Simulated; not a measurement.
# RuSe3: a trial structure relaxed, part 2 of 2

Aim: relax RuSe3 from this start, Cu3Au (L1_2) type (Pm-3m, No. 221), and see where it ends.

DFT r2SCAN, scalar-relativistic, plane waves, PAW. The steps go on from the part before.

### 4 The relaxation

input.yaml reads:

```yaml
crystal:
  lattice:
    - [4.2038962601, 0.0, 0.0]
    - [0.0, 4.2038962601, 0.0]
    - [0.0, 0.0, 4.2038962601]
  atoms:
    - { symbol: Ru, position: [0.0, 0.0, 0.0], spin: 1.61 }
    - { symbol: Se, position: [0.0, 0.5, 0.5] }
    - { symbol: Se, position: [0.5, 0.0, 0.5] }
    - { symbol: Se, position: [0.5, 0.5, 0.0] }
basis:
  ecutwfc: 500
kpoints:
  mp_grid: { grid: [12, 12, 12] }
hamiltonian:
  xc: r2scan
scf:
  occupations: { method: gaussian, width: 0.1 }
output:
  forces: true
  stress: true
  eigenvalues: true
  populations: true
  write_density: true
  write_potential: true
  elf: true
  volumetric_format: npy
magnetization:
  spin_polarized: true
relax:
  adjacent_minimum: "off"
  f_tol: 0.01
  max_steps: 80
  cell: { stress_tol: 0.05 }
```

Command:

```console
$ dft run input.yaml --threads 1 --pin off --max-ram 2560MiB --backend cpu --events-out ev --progress --plain --runs-dir out
```

Output:

```text
Warning: RAYON_NUM_THREADS=1 ignored (pool sized by the plan → 1); use --threads N
Engine: dft, aarch64-unknown-linux-gnu
Pseudopotentials: kind: paw
Pseudopotential: Ru, paw, valence charge 16, recommended cutoff 500 eV (meta_gga), Ru.paw
Pseudopotential: Se, paw, valence charge 16, recommended cutoff 500 eV (meta_gga), Se.paw
Functional definition: r2SCAN
  parameter k0 = 0.174
  parameter k1 = 0.065
  parameter a1 = 4.9479
  exchange = r2scan_x(k0 = k0, k1 = k1, a1 = a1)
  correlation = r2scan_c
Crystal: 4 atoms, lattice volume = 74.294 Å³
Basis set: ecut = 500 eV, 1863 PW (Γ), exchange–correlation on 128×128×128 points (64 copies of the dense FFT grid, shifted against one another)
Bands: 40, of which v1, the nominal top of the filled ones, is band 32 counted from 1 (31 counted from 0)
Symmetry: 48 space group operations
Space group: Pm-3m (ITA 221), of the structure as read, at distance tolerance 4.2e-5 Å
Magnetic group: BNS 221.92 (UNI 1594), of the structure as read, at distance tolerance 4.2e-5 Å
k-points: 84 of 1728
Non-local potential: Ru, projectors of the file, l = 0: 3, l = 1: 2, l = 2: 2, l = 3: 1
Non-local potential: Se, projectors of the file, l = 0: 2, l = 1: 2, l = 2: 3, l = 3: 1
PAW form: soft (Blöchl's): semilocal exchange-correlation on the pseudo side does not see the compensation charge
PAW frozen core: Ru, regenerated for the run's functional (the file was generated under x = pbe(κ = 0.804, μ = 0.2195149727645171), c = pbe(β = 0.06672455060314922))
PAW frozen core: Se, regenerated for the run's functional (the file was generated under x = pbe(κ = 0.804, μ = 0.2195149727645171), c = pbe(β = 0.06672455060314922))
PAW one-centre angular grid: Ru, 590 points (default); XC on 160 Gauss nodes
PAW one-centre angular grid: Se, 590 points (default); XC on 160 Gauss nodes
Initial density: superposition of atomic densities (chi_scale 0.1, normalization cell)
Starting moments: Σ|m| = 1.61 μB on 1 of 4 sites
Initial wavefunctions: pseudopotential atomic-orbital guess
Functional: x = r2scan, c = r2scan; τ floored in thin density (d = 2e-4 eV/Å³)
iter 1 solved again at ethr=9.10e-4 eV; its pass at ethr=3.10e-3 eV (dr2=5.82e-1 eV) is discarded
SCF iter   1: F=—  HF=-22321.281648 eV  |F-HF|=—  |Δ(HF+E_count)|=         —  Δρ=1.87e-2 (↑1.87e-2 ↓1.62e-2)  dr2=1.15e0  dr2_τ=1.75e-2  dr2_m=1.98e-2  M=1.189 μB ∫|m|=1.509 μB  β_m=1.00  ethr=9.10e-4  ⟨swp⟩=2.0  Hψ=33048  notcnv=0
Mixer restart at iter 1: flushing history
eigensolver tolerance schedule calibrated: the retry pair's looser diagonalisation under-reported the residual by θ = 0.49 (0.93/decade); ethr = c·dr2/N_el runs at the constant in force after the calibration composes with the one it found (an armed cap, an earlier calibration), c = 1.2e-3
preconditioner: auto → Kerker (q_TF=auto, 2.661 Å⁻¹)  [metal: Δε(μ)=0.009 eV  Ē_g=9.822 eV  σ=0.100 eV  W_gap=0.05  n_scr=26 (ndim 8)  ℏωp=22.0 eV  f_vac=0.000  D(μ)=4.57/eV (n_scr^D=32)]
spin=Collinear: Kerker preconditioning applied to the charge; magnetization (m = ρ↑ − ρ↓) channel mixes plain (no charge-response kernel on spin).
SCF iter   2: F=—  HF=-22321.057374 eV  |F-HF|=—  |Δ(HF+E_count)|=   2.24e-1  Δρ=8.30e-3 (↑4.78e-3 ↓8.30e-3)  dr2=7.51e-2  dr2_τ=6.35e-3  dr2_m=5.62e-3  M=1.108 μB ∫|m|=1.511 μB  β_m=1.00  ethr=2.09e-5  ⟨swp⟩=3.0  Hψ=16003  notcnv=0  κ⁻¹=1.0e0(r=1)
SCF iter   3: F=—  HF=-22321.149584 eV  |F-HF|=—  |Δ(HF+E_count)|=         —  Δρ=1.20e-2 (↑1.20e-2 ↓1.16e-2)  dr2=3.84e-2  dr2_τ=1.03e-2  dr2_m=8.36e-2  M=0.662 μB ∫|m|=1.054 μB  β_m=0.76  ethr=1.36e-6  ⟨swp⟩=3.0  Hψ=15865  notcnv=0  defer=8
Mixer restart at iter 3: flushing history
SCF iter   4: F=—  HF=-22321.513675 eV  |F-HF|=—  |Δ(HF+E_count)|=         —  Δρ=2.43e-2 (↑2.43e-2 ↓2.26e-2)  dr2=2.71e-2  dr2_τ=3.43e-2  dr2_m=3.68e-1  M=-0.004 μB ∫|m|=0.197 μB  β_m=1.00  ethr=6.97e-7  ⟨swp⟩=3.0  Hψ=15802  notcnv=0  defer=193
Mixer restart at iter 4: flushing history
[... 28 lines left out ...]
SCF 1 converged in 28 iterations: F = -22321.195868 eV  dr2 = 9.54e-11
relax step   1: F+E_penalty+E_count = -22321.19586797 eV  Δ(F+E_penalty+E_count) = +0.000e0 eV  max|allowed force component| = 9.926e-30 eV/Å  Δτ_max = 0.0000 Å  P = -3.354 GPa  Ω = 74.294 Å³  (28 SCF iters, dr2 threshold 1.00e-7 eV, accepted)
[... 27 lines left out ...]
relax step   2: F+E_penalty+E_count = -22321.18403086 eV  Δ(F+E_penalty+E_count) = +1.184e-2 eV  max|allowed force component| = 4.109e-30 eV/Å  Δτ_max = 0.0000 Å  P = +4.680 GPa  Ω = 68.799 Å³  energy of the carried Pulay correction = +9.936e-4 eV  (16 SCF iters, dr2 threshold 4.00e-7 eV, rejected (line search))
[... 74 lines left out ...]
relax step   5: F+E_penalty+E_count = -22321.22392202 eV  Δ(F+E_penalty+E_count) = +4.191e-4 eV  max|allowed force component| = 1.989e-30 eV/Å  Δτ_max = 0.0000 Å  P = -0.009 GPa  Ω = 71.710 Å³  stress off target by 9.00e-3 GPa  SCF on the basis re-selected at this cell (its energy is not comparable with the rows above)  (13 SCF iters)
[... 1 line left out ...]
SCF converged after 13 iterations
Stability not checked: this state was not tested for a lower state beside it, because the mixer in use, unlike msr1, does not test its closes by its own steps (another_mixer; see scf.mixing.algorithm and scf.lower_state_search)
Magnetization: -0.0000 μB (32.0000 up, 32.0000 down)
Absolute magnetization: 0.0000 μB (∫|ρ↑−ρ↓|, with the PAW one-centre terms)
Spin contamination: 0.0000 ħ² per cell (⟨S²⟩ above its minimum at these occupations)
Per-site moments (μB) at R_I (Å): [(-2.609401716831502e-7, 1.2118122079538114), (2.349093411594077e-8, 1.2118122079538114), (2.34909339028516e-8, 1.2118122079538114), (2.349093448388599e-8, 1.2118122079538114)]
Free energy (F): -22321.223922 eV
Harris-Foulkes:  -22321.223922 eV  (|F-HF|=2.18e-11)
Internal energy: -22321.211968 eV  (E = F + TS)
E sigma→0 (E₀):  -22321.217945 eV
Entropy (-TS):   -0.011954 eV (-2.989 meV/atom)
Fermi energy:    14.470064 eV
--- Per-component energies (eV) ---
  E_band       = -1127.790426
  E_kinetic    = 869.615962
  E_local      = -7362.369968  (includes V_loc(G=0)·N_el)
  E_nonlocal   = -1431.030248
  E_hartree    = 3479.710528
  E_xc         = -475.701523
  E_vxc        = -579.613087  (∫ρ·V_xc dr)
  E_paw        = -9259.629923  (= ΣΔE_a)
  E_vpaw       = 381.969703  (= ΣTr[D̂ρ^β])
  E_aug_tail   = -0.000551  (compensation charges beyond the density's cutoff)
  E_vtau       = 34.216783  (kinetic-family band-sum trace: ∫τ·v_τ [+ j·A + Jᵃ·Aᵃ] dr)
  E_ewald      = -8136.200979
  E_core_change = -5.605266  (= ΣΔE_core)
  E_smearing   = -0.011954  (= −TS)
  E_closure    = 0.000000  (closes the sum)
  Σ components = -22321.223922   (vs F -22321.223922, Δ=0.00e0)
--- Forces (eV/Å), atoms counted from 1 ---
  atom   1  Ru    -0.00000000    -0.00000000    -0.00000000
  atom   2  Se    -0.00000000     0.00000000     0.00000000
  atom   3  Se     0.00000000    -0.00000000     0.00000000
  atom   4  Se    -0.00000000     0.00000000    -0.00000000
  max |Σ_I F_I| component: 2.10e-30 eV/Å
--- Stress (GPa, compression-positive) ---
       -0.009002       0.000000      -0.000000
        0.000000      -0.009002       0.000000
       -0.000000       0.000000      -0.009002
  P = ⅓ Tr σ = -0.0090 GPa (-0.090 kbar)
--- Band table (eV; the first three rows and the last of 168) ---
[... 4 lines left out ...]
--- Relaxed structure (4 steps of the walk, 3 accepted, 1 SCFs on fresh bases) ---
  F+E_penalty+E_count = -22321.22392202 eV   max|allowed force component| = 1.989e-30 eV/Å   (the final SCF, on the basis selected at the relaxed cell)
  cell:  # Å, volume = 71.7099 Å³
    - [4.154572750394098, 2.4876595115001794e-34, -3.3703774026776623e-34]
    - [2.4876595115001794e-34, 4.154572750394098, 0.0]
    - [-2.728400754548584e-34, 0.0, 4.154572750394098]
  atoms:
    - { symbol: Ru, position: [-4.882811492836358e-47, -1.532660274140301e-48, -3.282334392406663e-48] }
    - { symbol: Se, position: [6.724676010591964e-48, 0.5, 0.5] }
    - { symbol: Se, position: [0.5, -1.6036588260553174e-50, 0.5] }
    - { symbol: Se, position: [0.5, 0.5, -6.735367069432333e-49] }
--- Löwdin populations: 4 sites ---
  site symbol       q [e]    m [muB]
     0     Ru     15.8538    -0.0000
     1     Se     15.9669     0.0000
     2     Se     15.9669     0.0000
     3     Se     15.9669     0.0000
  spilling = 0.003835 (of n_electrons = 64.000000)
```

It took 12 min on 1 thread of Arm Neoverse V1, shared host; peak memory 0.83 GiB.

The steps of the relaxation:

```
step  energy from step 1 (eV/cell)  largest force component (eV/Å)  pressure (GPa)  volume (Å³)
   1                        0.0000                          0.0000           -3.35        74.29
   2                        0.0118                          0.0000            4.68        68.80
   3                       -0.0283                          0.0000           -0.27        71.90
   4                       -0.0285                          0.0000            0.00        71.71
   5                       -0.0281                          0.0000           -0.01        71.71
```

Step 1 is the start. Step 5 repeats the geometry before it on a plane-wave basis chosen anew for that cell, so its energy need not be comparable with the rows above. Step 2 was tried and not accepted.

|  | before | after | change |
| --- | --- | --- | --- |
| a (Å) | 4.204 | 4.155 | -1.2 % |
| b (Å) | 4.204 | 4.155 | -1.2 % |
| c (Å) | 4.204 | 4.155 | -1.2 % |
| volume (Å³/atom) | 18.57 | 17.93 | -3.5 % |
| shortest distance (Å) | 2.973 | 2.938 | -1.2 % |
| space group (0.01 Å) | Pm-3m | Pm-3m | same |

The run keeps the 48 symmetry operations of the start, so it could not have lowered the symmetry.

Per atom:

| atom | Löwdin electrons |
| --- | --- |
| Ru1 | 15.85 |
| Se2 | 15.97 |
| Se3 | 15.97 |
| Se4 | 15.97 |

The Löwdin counts miss 0.25 of the 64 electrons, which the atomic orbitals do not span, so they are no charges.

Density in a lattice plane of the grid's cell (edges 4.15 and 4.15 Å, at 1.000 of the third edge), which holds Ru and Se.

Values in e/Å³, 12 rows by 12 columns:
```
 8.55  6.44  2.34  0.46  0.16  0.11  0.10  0.11  0.16  0.46  2.34  6.44
 3.51  2.34  0.83  0.29  0.19  0.18  0.18  0.18  0.19  0.29  0.83  2.34
 0.59  0.46  0.29  0.25  0.31  0.41  0.46  0.41  0.31  0.25  0.29  0.46
 0.16  0.16  0.19  0.31  0.58  1.12  1.62  1.12  0.58  0.31  0.19  0.16
 0.09  0.11  0.18  0.41  1.12  7.10 15.59  7.10  1.12  0.41  0.18  0.11
 0.09  0.10  0.18  0.46  1.62 15.59 37.84 15.59  1.62  0.46  0.18  0.10
 0.09  0.11  0.18  0.41  1.12  7.10 15.59  7.10  1.12  0.41  0.18  0.11
 0.16  0.16  0.19  0.31  0.58  1.12  1.62  1.12  0.58  0.31  0.19  0.16
 0.59  0.46  0.29  0.25  0.31  0.41  0.46  0.41  0.31  0.25  0.29  0.46
 3.51  2.34  0.83  0.29  0.19  0.18  0.18  0.18  0.19  0.29  0.83  2.34
 8.55  6.44  2.34  0.46  0.16  0.11  0.10  0.11  0.16  0.46  2.34  6.44
10.04  8.55  3.51  0.59  0.16  0.09  0.09  0.09  0.16  0.59  3.51  8.55
```
Columns run along the first of these edges and rows up along the second, over one cell in 12 and 12 even steps from the bottom left corner. Atoms in the plane (fractional): Ru at (1.00, 1.00), Se at (0.50, 0.50).

ELF in the same plane.

Ten even steps from ' ' (0.05) to '@' (0.78):
```
==++##%%##++--....              ....--++##%%##++
##%%%%##**==::......          ......::==**##%%%%
%%%%##**==::::....::::::::::::::....::::==**##%%
****++--::::::::--==++++++++++==--::::::::--++**
----::::::::--==**##%%%%%%%%%%##**==--::::::::--
........::--++##%%@@@@@@@@@@@@@@%%##++--::......
    ....::==**%%@@@@@@@@%%@@@@@@@@%%**==::....  
      ..--++##@@@@@@%%******%%@@@@@@##++--..    
      ..--**%%@@@@%%++--::--++%%@@@@%%**--..    
      ..--**%%@@@@##==::..::==##@@@@%%**--..    
      ..--**%%@@@@%%++--::--++%%@@@@%%**--..    
      ..--++##@@@@@@%%******%%@@@@@@##++--..    
    ....::==**%%@@@@@@@@%%@@@@@@@@%%**==::....  
........::--++##%%@@@@@@@@@@@@@@%%##++--::......
----::::::::--==**##%%%%%%%%%%##**==--::::::::--
****++--::::::::--==++++++++++==--::::::::--++**
%%%%##**==::::....::::::::::::::....::::==**##%%
##%%%%##**==::......          ......::==**##%%%%
==++##%%##++--....              ....--++##%%##++
..--**%%##++--....              ....--++##%%**--
```
Columns run along the first of these edges and rows up along the second, over one cell in 24 and 20 even steps from the bottom left corner. Atoms in the plane (fractional): Ru at (1.00, 1.00), Se at (0.50, 0.50).

Both are smooth fields of the valence electrons: close to the nuclei they are not physical.

Outside the cores ELF peaks at 0.79 in the shell around Se, 0.8 Å from Se.

### 5 Results

This closing draws on all 2 parts. Changes of volume or cell count from the first structure of part 1.

Formation energies count from the elements, computed with the same settings in runs not shown here.

```
                          quantity                                                                      value
                              cell  a = 4.155 Å, b = 4.155 Å, c = 4.155 Å, α = 90.00°, β = 90.00°, γ = 90.00°
                       space group                                                            Pm-3m (No. 221)
                            volume                                                              17.93 Å³/atom
                   gap on the mesh                                                               none (metal)
formation energy from the elements                                                             +0.967 eV/atom
```

The space group stayed Pm-3m, and from the first guess the volume went from 22.32 to 17.93 Å³/atom. The formation energy of +0.97 eV/atom is positive, so the elements lie lower than this structure; another structure of the compound can lie lower. Other magnetic orders or occupations could lie lower; they were not searched in full.
